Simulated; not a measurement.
# NbAl2N3: a trial structure relaxed, part 2 of 3

Where does this trial cell of NbAl2N3 go when cell and atoms are let free?

DFT PBE, scalar-relativistic, plane waves, PAW.

## Step 3: A loose first relaxation

File input.yaml:

```yaml
crystal:
  lattice:
    - [3.1084407, 0.0, 0.0]
    - [-1.55422035, 2.69198861, 0.0]
    - [0.0, 0.0, 7.66135714]
  atoms:
    - { symbol: Al, position: [0.33333333, 0.66666667, 0.34929919] }
    - { symbol: Al, position: [0.66666667, 0.33333333, 0.65070081] }
    - { symbol: Nb, position: [0.0, 0.0, 0.0] }
    - { symbol: "N", position: [0.33333333, 0.66666667, 0.80140163] }
    - { symbol: "N", position: [0.66666667, 0.33333333, 0.19859837] }
    - { symbol: "N", position: [0.0, 0.0, 0.5] }
basis:
  ecutwfc: 420
kpoints:
  mp_grid: { grid: [6, 6, 2] }
hamiltonian:
  xc: pbe
scf:
  occupations: { method: gaussian, width: 0.1 }
  lower_state_search: "off"
output:
  forces: true
  stress: true
  eigenvalues: true
relax:
  adjacent_minimum: "off"
  f_tol: 0.04
  max_steps: 70
  cell: { stress_tol: 0.4 }
```

Run with:

```console
$ dft run input.yaml --threads 1 --pin off --max-ram 2048MiB --backend cpu --events-out ev --progress --plain --runs-dir out
```

The program printed:

```text
Warning: RAYON_NUM_THREADS=1 ignored (pool sized by the plan → 1); use --threads N
Engine: dft, aarch64-unknown-linux-gnu
Pseudopotentials: kind: paw
Pseudopotential: Al, paw, valence charge 3, recommended cutoff 420 eV (normal), Al.paw
Pseudopotential: Nb, paw, valence charge 13, recommended cutoff 420 eV (normal), Nb.paw
Pseudopotential: N, paw, valence charge 5, recommended cutoff 420 eV (normal), N.paw
Functional definition: PBE
  parameter kappa = 0.804
  parameter beta = 0.06672455060314922
  exchange = pbe_x(kappa = kappa, mu = beta*pi^2/3)
  correlation = pbe_c(beta = beta)
Crystal: 6 atoms, lattice volume = 64.109 Å³
Basis set: ecut = 420 eV, 1249 PW (Γ), exchange–correlation on 48×48×108 points (8 copies of the dense FFT grid, shifted against one another)
Bands: 23, of which v1, the nominal top of the filled ones, is band 17 counted from 1 (16 counted from 0)
Symmetry: 12 space group operations
Space group: P-3m1 (ITA 164), of the structure as read, at distance tolerance 4.0e-5 Å
k-points: 14 of 72
Non-local potential: Al, projectors of the file, l = 0: 2, l = 1: 2, l = 2: 1
Non-local potential: Nb, projectors of the file, l = 0: 3, l = 1: 2, l = 2: 2, l = 3: 1
Non-local potential: N, projectors of the file, l = 0: 2, l = 1: 2, l = 2: 1
PAW form: soft (Blöchl's): semilocal exchange-correlation on the pseudo side does not see the compensation charge
PAW one-centre angular grid: Al, 110 points (default); XC on 64 Gauss nodes
PAW one-centre angular grid: Nb, 590 points (default); XC on 64 Gauss nodes
PAW one-centre angular grid: N, 110 points (default); XC on 64 Gauss nodes
Initial density: superposition of atomic densities (neutral atoms: chi_scale 0, normalization atom), corrected by the library's trained network
Initial wavefunctions: pseudopotential atomic-orbital guess
Functional: x = pbe(κ = 0.804, μ = 0.2195149727645171), c = pbe(β = 0.06672455060314922)
SCF iter   1: F=—  HF=-6784.731882 eV  |F-HF|=—  |Δ(HF+E_count)|=         —  Δρ=5.11e-3  dr2=1.42e-2  ethr=1.77e-3  ⟨swp⟩=6.6  Hψ=1683  notcnv=0
preconditioner: auto → Kerker (q_TF=auto, 2.455 Å⁻¹)  [metal: Δε(μ)=0.058 eV  Ē_g=10.011 eV  σ=0.100 eV  W_gap=0.31  n_scr=10 (ndim 8)  ℏωp=23.6 eV  f_vac=0.000  D(μ)=2.31/eV (n_scr^D=24)]
SCF iter   2: F=—  HF=-6784.729228 eV  |F-HF|=—  |Δ(HF+E_count)|=   2.65e-3  Δρ=2.68e-3  dr2=2.89e-3  ethr=4.16e-5  ⟨swp⟩=1.1  Hψ=435  notcnv=0
SCF iter   3: F=—  HF=-6784.728715 eV  |F-HF|=—  |Δ(HF+E_count)|=   5.14e-4  Δρ=7.99e-4  dr2=4.97e-4  ethr=8.50e-6  ⟨swp⟩=2.0  Hψ=470  notcnv=0
SCF iter   4: F=—  HF=-6784.728642 eV  |F-HF|=—  |Δ(HF+E_count)|=   7.24e-5  Δρ=2.75e-4  dr2=1.22e-4  ethr=1.46e-6  ⟨swp⟩=2.2  Hψ=443  notcnv=0
SCF iter   5: F=—  HF=-6784.728624 eV  |F-HF|=—  |Δ(HF+E_count)|=   1.79e-5  Δρ=9.27e-5  dr2=2.80e-5  ethr=3.59e-7  ⟨swp⟩=1.8  Hψ=416  notcnv=0
SCF iter   6: F=—  HF=-6784.728630 eV  |F-HF|=—  |Δ(HF+E_count)|=   5.59e-6  Δρ=7.26e-5  dr2=5.95e-6  ethr=8.24e-8  ⟨swp⟩=2.1  Hψ=427  notcnv=0
SCF iter   7: F=—  HF=-6784.728628 eV  |F-HF|=—  |Δ(HF+E_count)|=   1.69e-6  Δρ=2.39e-5  dr2=1.26e-6  ethr=1.75e-8  ⟨swp⟩=2.0  Hψ=463  notcnv=0
SCF iter   8: F=-6784.728628 eV  HF=-6784.728628 eV  |F-HF|=6.68e-9  |Δ(HF+E_count)|=   2.49e-7  Δρ=5.66e-6  dr2=2.10e-8  ethr=2.94e-10  ⟨swp⟩=6.6  Hψ=1311  notcnv=0
SCF 1 converged in 8 iterations: F = -6784.728628 eV  dr2 = 2.10e-8
relax step   1: F+E_penalty+E_count = -6784.72862805 eV  Δ(F+E_penalty+E_count) = +0.000e0 eV  max|allowed force component| = 1.147e0 eV/Å  Δτ_max = 0.0000 Å  P = -28.832 GPa  Ω = 64.109 Å³  (8 SCF iters, dr2 threshold 1.00e-7 eV, accepted)
Crystal: 6 atoms, lattice volume = 58.042 Å³
Basis set: ecut = 420 eV, 1117 PW (Γ), exchange–correlation on 48×48×108 points (8 copies of the dense FFT grid, shifted against one another)
Initial density: handed on by an earlier stage of this run
Initial wavefunctions: those handed on with the density
iter 1 solved again at ethr=7.16e-4 eV; its pass at ethr=3.10e-3 eV (dr2=2.43e-1 eV) is discarded
SCF iter   1: F=—  HF=-6785.774768 eV  |F-HF|=—  |Δ(HF+E_count)|=         —  Δρ=1.97e-2  dr2=2.46e-1  ethr=7.16e-4  ⟨swp⟩=1.0  Hψ=1918  notcnv=0
preconditioner: auto → Kerker (q_TF=auto, 2.496 Å⁻¹)  [metal: Δε(μ)=0.054 eV  Ē_g=11.065 eV  σ=0.100 eV  W_gap=0.30  n_scr=12 (ndim 8)  ℏωp=24.9 eV  f_vac=0.000  D(μ)=2.43/eV (n_scr^D=24)]
SCF iter   2: F=—  HF=-6785.715792 eV  |F-HF|=—  |Δ(HF+E_count)|=   5.90e-2  Δρ=6.80e-3  dr2=5.98e-2  ethr=7.16e-4  ⟨swp⟩=2.0  Hψ=547  notcnv=0
SCF iter   3: F=—  HF=-6785.705185 eV  |F-HF|=—  |Δ(HF+E_count)|=   1.06e-2  Δρ=3.46e-3  dr2=1.61e-2  ethr=1.76e-4  ⟨swp⟩=1.0  Hψ=322  notcnv=0
SCF iter   4: F=—  HF=-6785.701342 eV  |F-HF|=—  |Δ(HF+E_count)|=   3.84e-3  Δρ=8.13e-4  dr2=5.36e-4  ethr=4.73e-5  ⟨swp⟩=2.1  Hψ=452  notcnv=0
SCF iter   5: F=—  HF=-6785.701234 eV  |F-HF|=—  |Δ(HF+E_count)|=   1.08e-4  Δρ=3.19e-4  dr2=7.00e-5  ethr=1.58e-6  ⟨swp⟩=2.0  Hψ=453  notcnv=0
SCF iter   6: F=—  HF=-6785.701220 eV  |F-HF|=—  |Δ(HF+E_count)|=   1.36e-5  Δρ=8.65e-5  dr2=5.13e-6  ethr=2.06e-7  ⟨swp⟩=2.0  Hψ=469  notcnv=0
SCF iter   7: F=-6785.701219 eV  HF=-6785.701220 eV  |F-HF|=4.07e-7  |Δ(HF+E_count)|=   3.25e-7  Δρ=1.85e-5  dr2=5.43e-7  ethr=1.76e-9  ⟨swp⟩=6.1  Hψ=1370  notcnv=0
SCF 2 converged in 7 iterations: F = -6785.701219 eV  dr2 = 5.43e-7
relax step   2: F+E_penalty+E_count = -6785.70121932 eV  Δ(F+E_penalty+E_count) = -9.726e-1 eV  max|allowed force component| = 8.361e-1 eV/Å  Δτ_max = 0.0752 Å  P = -10.022 GPa  Ω = 58.042 Å³  energy of the carried Pulay correction = +1.670e-2 eV  (7 SCF iters, dr2 threshold 6.00e-7 eV, accepted)
Crystal: 6 atoms, lattice volume = 55.146 Å³
Basis set: ecut = 420 eV, 1069 PW (Γ), exchange–correlation on 48×48×108 points (8 copies of the dense FFT grid, shifted against one another)
iter 1 solved again at ethr=1.96e-4 eV; its pass at ethr=3.10e-3 eV (dr2=6.67e-2 eV) is discarded
SCF iter   1: F=—  HF=-6785.860130 eV  |F-HF|=—  |Δ(HF+E_count)|=         —  Δρ=1.08e-2  dr2=6.77e-2  ethr=1.96e-4  ⟨swp⟩=1.1  Hψ=1891  notcnv=0
preconditioner: auto → Kerker (q_TF=auto, 2.517 Å⁻¹)  [metal: Δε(μ)=0.063 eV  Ē_g=11.462 eV  σ=0.100 eV  W_gap=0.34  n_scr=12 (ndim 8)  ℏωp=25.5 eV  f_vac=0.000  D(μ)=2.55/eV (n_scr^D=24)]
SCF iter   2: F=—  HF=-6785.843294 eV  |F-HF|=—  |Δ(HF+E_count)|=   1.68e-2  Δρ=3.54e-3  dr2=8.06e-3  ethr=1.96e-4  ⟨swp⟩=2.2  Hψ=486  notcnv=0
SCF iter   3: F=—  HF=-6785.841784 eV  |F-HF|=—  |Δ(HF+E_count)|=   1.51e-3  Δρ=1.84e-3  dr2=3.62e-3  ethr=2.37e-5  ⟨swp⟩=1.0  Hψ=322  notcnv=0
SCF iter   4: F=—  HF=-6785.841148 eV  |F-HF|=—  |Δ(HF+E_count)|=   6.36e-4  Δρ=6.57e-4  dr2=1.00e-3  ethr=1.07e-5  ⟨swp⟩=2.1  Hψ=445  notcnv=0
SCF iter   5: F=—  HF=-6785.840949 eV  |F-HF|=—  |Δ(HF+E_count)|=   1.99e-4  Δρ=3.01e-4  dr2=2.77e-4  ethr=2.94e-6  ⟨swp⟩=1.8  Hψ=442  notcnv=0
SCF iter   6: F=—  HF=-6785.840850 eV  |F-HF|=—  |Δ(HF+E_count)|=   9.96e-5  Δρ=1.26e-4  dr2=1.92e-5  ethr=8.15e-7  ⟨swp⟩=2.0  Hψ=410  notcnv=0
SCF iter   7: F=-6785.840846 eV  HF=-6785.840846 eV  |F-HF|=4.32e-8  |Δ(HF+E_count)|=   3.96e-6  Δρ=2.06e-5  dr2=2.33e-7  ethr=1.76e-9  ⟨swp⟩=4.6  Hψ=1443  notcnv=0
SCF 3 converged in 7 iterations: F = -6785.840846 eV  dr2 = 2.33e-7
relax step   3: F+E_penalty+E_count = -6785.84084554 eV  Δ(F+E_penalty+E_count) = -1.396e-1 eV  max|allowed force component| = 2.267e-1 eV/Å  Δτ_max = 0.0458 Å  P = +1.768 GPa  Ω = 55.146 Å³  energy of the carried Pulay correction = +2.526e-2 eV  (7 SCF iters, dr2 threshold 6.00e-7 eV, accepted)
Crystal: 6 atoms, lattice volume = 55.525 Å³
iter 1 solved again at ethr=7.44e-6 eV; its pass at ethr=3.10e-3 eV (dr2=2.53e-3 eV) is discarded
SCF iter   1: F=—  HF=-6785.845210 eV  |F-HF|=—  |Δ(HF+E_count)|=         —  Δρ=1.55e-3  dr2=2.67e-3  ethr=7.44e-6  ⟨swp⟩=2.0  Hψ=1781  notcnv=0
preconditioner: auto → Kerker (q_TF=auto, 2.514 Å⁻¹)  [metal: Δε(μ)=0.088 eV  Ē_g=11.327 eV  σ=0.100 eV  W_gap=0.46  n_scr=12 (ndim 8)  ℏωp=25.4 eV  f_vac=0.000  D(μ)=2.40/eV (n_scr^D=24)]
SCF iter   2: F=—  HF=-6785.844754 eV  |F-HF|=—  |Δ(HF+E_count)|=   4.56e-4  Δρ=6.60e-4  dr2=1.22e-3  ethr=7.44e-6  ⟨swp⟩=2.0  Hψ=479  notcnv=0
SCF iter   3: F=—  HF=-6785.844555 eV  |F-HF|=—  |Δ(HF+E_count)|=   1.99e-4  Δρ=2.80e-4  dr2=2.61e-4  ethr=3.60e-6  ⟨swp⟩=1.1  Hψ=323  notcnv=0
SCF iter   4: F=—  HF=-6785.844481 eV  |F-HF|=—  |Δ(HF+E_count)|=   7.46e-5  Δρ=1.52e-4  dr2=5.67e-5  ethr=7.67e-7  ⟨swp⟩=2.2  Hψ=429  notcnv=0
SCF iter   5: F=—  HF=-6785.844467 eV  |F-HF|=—  |Δ(HF+E_count)|=   1.33e-5  Δρ=7.37e-5  dr2=1.15e-5  ethr=1.67e-7  ⟨swp⟩=2.1  Hψ=479  notcnv=0
SCF iter   6: F=—  HF=-6785.844464 eV  |F-HF|=—  |Δ(HF+E_count)|=   3.33e-6  Δρ=3.73e-5  dr2=1.32e-6  ethr=3.38e-8  ⟨swp⟩=2.1  Hψ=427  notcnv=0
SCF iter   7: F=-6785.844464 eV  HF=-6785.844464 eV  |F-HF|=2.40e-8  |Δ(HF+E_count)|=   5.06e-7  Δρ=7.33e-6  dr2=4.48e-8  ethr=1.76e-9  ⟨swp⟩=5.5  Hψ=1242  notcnv=0
SCF 4 converged in 7 iterations: F = -6785.844464 eV  dr2 = 4.48e-8
relax step   4: F+E_penalty+E_count = -6785.84446351 eV  Δ(F+E_penalty+E_count) = -3.618e-3 eV  max|allowed force component| = 2.692e-2 eV/Å  Δτ_max = 0.0072 Å  P = -0.176 GPa  Ω = 55.525 Å³  energy of the carried Pulay correction = +2.412e-2 eV  (7 SCF iters, dr2 threshold 6.00e-7 eV, accepted)
Basis set: ecut = 420 eV, 1069 PW (Γ), exchange–correlation on 40×40×108 points (8 copies of the dense FFT grid, shifted against one another)
Initial wavefunctions: pseudopotential atomic-orbital guess (no wavefunctions were taken with the density)
iter 1 solved again at ethr=1.09e-7 eV; its pass at ethr=3.10e-3 eV (dr2=3.71e-5 eV) is discarded
SCF iter   1: F=—  HF=-6785.833405 eV  |F-HF|=—  |Δ(HF+E_count)|=         —  Δρ=5.02e-4  dr2=1.85e-5  ethr=1.09e-7  ⟨swp⟩=3.1  Hψ=2426  notcnv=0
preconditioner: auto → Kerker (q_TF=auto, 2.514 Å⁻¹)  [metal: Δε(μ)=0.089 eV  Ē_g=11.321 eV  σ=0.100 eV  W_gap=0.47  n_scr=12 (ndim 8)  ℏωp=25.4 eV  f_vac=0.000  D(μ)=2.40/eV (n_scr^D=24)]
SCF iter   2: F=—  HF=-6785.833447 eV  |F-HF|=—  |Δ(HF+E_count)|=   4.27e-5  Δρ=2.59e-4  dr2=4.59e-6  ethr=5.43e-8  ⟨swp⟩=2.0  Hψ=484  notcnv=0
SCF iter   3: F=—  HF=-6785.833467 eV  |F-HF|=—  |Δ(HF+E_count)|=   1.98e-5  Δρ=6.14e-5  dr2=3.15e-7  ethr=1.35e-8  ⟨swp⟩=2.0  Hψ=481  notcnv=0
SCF iter   4: F=—  HF=-6785.833466 eV  |F-HF|=—  |Δ(HF+E_count)|=   7.73e-7  Δρ=5.33e-6  dr2=7.78e-9  ethr=9.27e-10  ⟨swp⟩=2.0  Hψ=503  notcnv=0
SCF iter   5: F=-6785.833466 eV  HF=-6785.833466 eV  |F-HF|=1.75e-9  |Δ(HF+E_count)|=   2.62e-9  Δρ=1.68e-6  dr2=2.72e-9  ethr=1.13e-11  ⟨swp⟩=5.1  Hψ=1144  notcnv=0
SCF 5 converged in 5 iterations: F = -6785.833466 eV  dr2 = 2.72e-9
relax step   5: F+E_penalty+E_count = -6785.83346627 eV  Δ(F+E_penalty+E_count) = +1.100e-2 eV  max|allowed force component| = 2.678e-2 eV/Å  Δτ_max = 0.0000 Å  P = -0.569 GPa  Ω = 55.525 Å³  stress off target by 7.58e-1 GPa  SCF on the basis re-selected at this cell (its energy is not comparable with the rows above)  (5 SCF iters)
basis re-selected at this cell: Δ(F+E_penalty+E_count) = +1.100e-2 eV, ΔP = -0.393 GPa vs the last step (what re-selecting the basis moved, of the pressure what is left beyond the Pulay correction that the steps carried, after the strain that the cell walked since its last selection, with what the two solves' SCF thresholds leave and, on support functions, any second-order correction that the steps lacked; it is no measure of the basis error at this ecutwfc). The dense FFT grid was sized anew with the basis: this SCF ran on 20×20×54 points, the steps before it on 24×24×54, so part of this shift can come from that change (see relax.cell in the input reference). This SCF's stress stands 7.58e-1 GPa from its target on what of the cell is left free (relax.cell.stress_tol is 4.00e-1 GPa) and its largest allowed force component is 2.68e-2 eV/Å (relax.f_tol is 4.00e-2 eV/Å): not within both, so this SCF does not close the relaxation
Crystal: 6 atoms, lattice volume = 55.402 Å³
iter 1 solved again at ethr=3.28e-7 eV; its pass at ethr=3.10e-3 eV (dr2=1.11e-4 eV) is discarded
SCF iter   1: F=—  HF=-6785.834156 eV  |F-HF|=—  |Δ(HF+E_count)|=         —  Δρ=4.62e-4  dr2=1.17e-4  ethr=3.28e-7  ⟨swp⟩=2.0  Hψ=1728  notcnv=0
preconditioner: auto → Kerker (q_TF=auto, 2.515 Å⁻¹)  [metal: Δε(μ)=0.089 eV  Ē_g=11.342 eV  σ=0.100 eV  W_gap=0.47  n_scr=12 (ndim 8)  ℏωp=25.4 eV  f_vac=0.000  D(μ)=2.41/eV (n_scr^D=24)]
SCF iter   2: F=—  HF=-6785.834129 eV  |F-HF|=—  |Δ(HF+E_count)|=   2.71e-5  Δρ=1.38e-4  dr2=1.54e-5  ethr=3.28e-7  ⟨swp⟩=2.0  Hψ=458  notcnv=0
SCF iter   3: F=—  HF=-6785.834126 eV  |F-HF|=—  |Δ(HF+E_count)|=   3.02e-6  Δρ=7.44e-5  dr2=4.82e-6  ethr=4.54e-8  ⟨swp⟩=1.0  Hψ=322  notcnv=0
SCF iter   4: F=-6785.834125 eV  HF=-6785.834125 eV  |F-HF|=1.28e-7  |Δ(HF+E_count)|=   1.11e-6  Δρ=1.68e-5  dr2=2.14e-7  ethr=1.76e-9  ⟨swp⟩=3.0  Hψ=1221  notcnv=0
SCF 6 converged in 4 iterations: F = -6785.834125 eV  dr2 = 2.14e-7
relax step   6: F+E_penalty+E_count = -6785.83412511 eV  Δ(F+E_penalty+E_count) = -6.588e-4 eV  max|allowed force component| = 1.043e-2 eV/Å  Δτ_max = 0.0009 Å  P = +0.039 GPa  Ω = 55.402 Å³  energy of the carried Pulay correction = +3.651e-4 eV  (4 SCF iters, dr2 threshold 6.00e-7 eV, accepted)
iter 1 solved again at ethr=3.69e-8 eV; its pass at ethr=3.10e-3 eV (dr2=1.25e-5 eV) is discarded
SCF iter   1: F=—  HF=-6785.833472 eV  |F-HF|=—  |Δ(HF+E_count)|=         —  Δρ=3.21e-5  dr2=2.87e-7  ethr=3.69e-8  ⟨swp⟩=3.0  Hψ=2537  notcnv=0
preconditioner: auto → Kerker (q_TF=auto, 2.515 Å⁻¹)  [metal: Δε(μ)=0.090 eV  Ē_g=11.341 eV  σ=0.100 eV  W_gap=0.47  n_scr=12 (ndim 8)  ℏωp=25.4 eV  f_vac=0.000  D(μ)=2.41/eV (n_scr^D=24)]
SCF iter   2: F=—  HF=-6785.833472 eV  |F-HF|=—  |Δ(HF+E_count)|=   8.81e-7  Δρ=1.69e-5  dr2=9.02e-8  ethr=8.43e-10  ⟨swp⟩=2.0  Hψ=476  notcnv=0
SCF iter   3: F=—  HF=-6785.833472 eV  |F-HF|=—  |Δ(HF+E_count)|=   4.11e-8  Δρ=5.11e-6  dr2=2.06e-8  ethr=2.65e-10  ⟨swp⟩=2.6  Hψ=505  notcnv=0
SCF iter   4: F=-6785.833472 eV  HF=-6785.833472 eV  |F-HF|=6.49e-10  |Δ(HF+E_count)|=   3.21e-9  Δρ=1.60e-6  dr2=1.70e-9  ethr=1.13e-11  ⟨swp⟩=3.1  Hψ=1264  notcnv=0
SCF 7 converged in 4 iterations: F = -6785.833472 eV  dr2 = 1.70e-9
relax step   7: F+E_penalty+E_count = -6785.83347161 eV  Δ(F+E_penalty+E_count) = +6.535e-4 eV  max|allowed force component| = 1.038e-2 eV/Å  Δτ_max = 0.0000 Å  P = +0.030 GPa  Ω = 55.402 Å³  stress off target by 4.13e-2 GPa  SCF on the basis re-selected at this cell (its energy is not comparable with the rows above)  (4 SCF iters)
basis re-selected at this cell: Δ(F+E_penalty+E_count) = +6.535e-4 eV, ΔP = -0.009 GPa vs the last step (what re-selecting the basis moved, of the pressure what is left beyond the Pulay correction that the steps carried, after the strain that the cell walked since its last selection, with what the two solves' SCF thresholds leave and, on support functions, any second-order correction that the steps lacked; it is no measure of the basis error at this ecutwfc). This SCF's stress stands 4.13e-2 GPa from its target on what of the cell is left free (relax.cell.stress_tol is 4.00e-1 GPa) and its largest allowed force component is 1.04e-2 eV/Å (relax.f_tol is 4.00e-2 eV/Å): within both
SCF converged after 4 iterations
Free energy (F): -6785.833472 eV
Harris-Foulkes:  -6785.833472 eV  (|F-HF|=6.49e-10)
Internal energy: -6785.821439 eV  (E = F + TS)
E sigma→0 (E₀):  -6785.827455 eV
Entropy (-TS):   -0.012032 eV (-2.005 meV/atom)
Fermi energy:    14.915273 eV
--- Per-component energies (eV) ---
  E_band       = 23.722903
  E_kinetic    = 851.276602
  E_local      = -1642.999627  (includes V_loc(G=0)·N_el)
  E_nonlocal   = 271.816881
  E_hartree    = 612.562153
  E_xc         = -442.696917
  E_vxc        = -510.233905  (∫ρ·V_xc dr)
  E_paw        = -4389.290257  (= ΣΔE_a)
  E_vpaw       = -171.261458  (= ΣTr[D̂ρ^β])
  E_aug_tail   = 0.000293  (compensation charges beyond the density's cutoff)
  E_ewald      = -2046.490566
  E_smearing   = -0.012032  (= −TS)
  E_closure    = 0.000000  (closes the sum)
  Σ components = -6785.833472   (vs F -6785.833472, Δ=0.00e0)
--- Forces (eV/Å), atoms counted from 1 ---
  atom   1  Al    -0.00000000    -0.00000000     0.01037693
  atom   2  Al     0.00000000     0.00000000    -0.01037693
  atom   3  Nb    -0.00000000    -0.00000000     0.00000000
  atom   4  N      0.00000000    -0.00000000     0.00326382
  atom   5  N      0.00000000     0.00000000    -0.00326382
  atom   6  N      0.00000000     0.00000000     0.00000000
  max |Σ_I F_I| component: 2.89e-18 eV/Å
--- Stress (GPa, compression-positive) ---
        0.041274       0.000000       0.000000
        0.000000       0.041274      -0.000000
        0.000000      -0.000000       0.006978
  P = ⅓ Tr σ = 0.0298 GPa (0.298 kbar)
--- Band table (eV; the first three rows and the last of 14) ---
  k-point 0: bands = ["-40.5965", "-16.8274", "-16.0885", "-16.0885", "-3.1724", "-1.2251", "-0.8081", "7.5912", "7.9807", "11.2757", "11.2757", "12.7001", "12.7001", "13.2213", "13.4863", "13.4863", "14.0830", "15.5664", "15.5664", "18.3713", "18.3713", "19.2773", "20.0965"]
  k-point 1: bands = ["-40.5965", "-16.8275", "-16.0885", "-16.0885", "-2.9217", "-2.0850", "-0.0662", "6.3126", "10.7375", "10.7377", "11.2442", "11.2442", "13.0642", "13.0642", "13.1058", "13.1058", "14.8635", "15.6081", "15.6081", "18.4094", "18.4094", "19.7180", "20.0891"]
  k-point 2: bands = ["-40.5506", "-16.7546", "-16.4234", "-16.1604", "-2.6890", "-1.0161", "-0.4345", "7.4507", "8.5330", "10.6026", "10.9299", "11.3138", "11.5228", "12.1599", "12.6347", "13.0442", "14.3776", "15.4362", "16.2396", "18.4075", "18.6531", "20.7514", "21.3445"]
  k-point 13: bands = ["-40.3865", "-16.9731", "-16.9731", "-16.4917", "0.1814", "0.1814", "0.3189", "7.4563", "7.4563", "7.7892", "8.2694", "8.2694", "10.0439", "10.6959", "10.6959", "11.7011", "15.8738", "15.8738", "17.7576", "18.9573", "18.9573", "22.9692", "23.2114"]
--- Relaxed structure (5 steps of the walk, 5 accepted, 2 SCFs on fresh bases) ---
  F+E_penalty+E_count = -6785.83347161 eV   max|allowed force component| = 1.038e-2 eV/Å   (the final SCF, on the basis selected at the relaxed cell)
  cell:  # Å, volume = 55.4017 Å³
    - [2.9063866984396824, 0.0, 0.0]
    - [-1.4531933492198412, 2.517004714069947, -5.1816315016302496e-33]
    - [0.0, -1.474684154940801e-32, 7.573306575387095]
  atoms:
    - { symbol: Al, position: [0.33333333333333337, 0.6666666666666667, 0.34447755150381193] }
    - { symbol: Al, position: [0.6666666666666667, 0.33333333333333337, 0.6555224484961881] }
    - { symbol: Nb, position: [1.6890008414220793e-31, -5.673162737402326e-32, 2.830313618522957e-19] }
    - { symbol: N, position: [0.33333333333333337, 0.6666666666666667, 0.8043141666681557] }
    - { symbol: N, position: [0.6666666666666667, 0.33333333333333337, 0.19568583333184428] }
    - { symbol: N, position: [1.6905843031048577e-31, -5.70654947996314e-32, 0.5000000000000001] }
```

Run time: 10 s. Hardware: 1 thread of Arm Neoverse V2, shared host; peak memory 0.33 GiB.

Relaxation path:

```csv
step,E - E(step 1) (eV/cell),largest force component (eV/Å),pressure (GPa),volume (Å³)
1,0.0000,1.1469,-28.83,64.11
2,-0.9726,0.8361,-10.02,58.04
3,-1.1122,0.2267,1.77,55.15
4,-1.1158,0.0269,-0.18,55.52
5,-1.1048,0.0268,-0.57,55.52
6,-1.1055,0.0104,0.04,55.40
7,-1.1048,0.0104,0.03,55.40
```

Step 1 is the start. Steps 5, 7 each repeat the geometry before them on a plane-wave basis chosen anew, so the energy can jump there without any move.

|  | before | after | change |
| --- | --- | --- | --- |
| a (Å) | 3.108 | 2.906 | -6.5 % |
| b (Å) | 3.108 | 2.906 | -6.5 % |
| c (Å) | 7.661 | 7.573 | -1.1 % |
| volume (Å³/atom) | 10.68 | 9.23 | -13.6 % |
| shortest distance (Å) | 2.134 | 2.021 | -5.3 % |
| space group (0.01 Å) | P-3m1 | P-3m1 | same |

Forces and stress were held to the start's 12 operations: a distortion of lower symmetry was not tested.

(Part 2 of 3 ends here.)
